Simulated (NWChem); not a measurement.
norbornene (C₇H₁₀); SMILES C1=C[C@H]2C[C@@H]1CC2

```xyz
17

C     -0.5168     1.2733    -0.6762
C     -0.5168     1.2733     0.6762
C      0.3252     0.0892     1.1286
C     -0.5103    -1.1916     0.7788
C     -0.5103    -1.1916    -0.7788
C      0.3252     0.0892    -1.1286
C      1.3824     0.0513     0.0000
H     -1.1122     1.9137    -1.3433
H     -1.1122     1.9137     1.3433
H      0.6957     0.1191     2.1706
H     -1.5269    -1.1503     1.2161
H     -0.0122    -2.0966     1.1827
H     -1.5269    -1.1503    -1.2161
H     -0.0122    -2.0966    -1.1827
H      0.6957     0.1191    -2.1706
H      2.0417     0.9417     0.0000
H      1.9982    -0.8728     0.0000
```
Atoms are numbered in this order, from 1.

Computed with NWChem. Pople sets run with spherical d functions. The geometry was optimised at PBE-D3(BJ)/def2-SVP. No frequency run checked for a minimum. Ions are spin-unrestricted doublets at the neutral geometry; other ion states weren't tried. Functional: LC-ωPBE (HJS hole) with 6-31G*; rows give the range parameter ω in 1/bohr.

| range parameter (1/bohr) | vertical ionisation energy, ΔSCF (eV) | −ε(HOMO) (eV) | ΔSCF minus −ε(HOMO) (eV) |
|---|---|---|---|
| 0.20 | 8.63 | 7.98 | 0.65 |
| 0.30 | 8.73 | 8.77 | -0.04 |
| 0.40 | 8.79 | 9.27 | -0.48 |
| 0.50 | 8.80 | 9.58 | -0.78 |
| 0.80 | 8.74 | 9.94 | -1.20 |
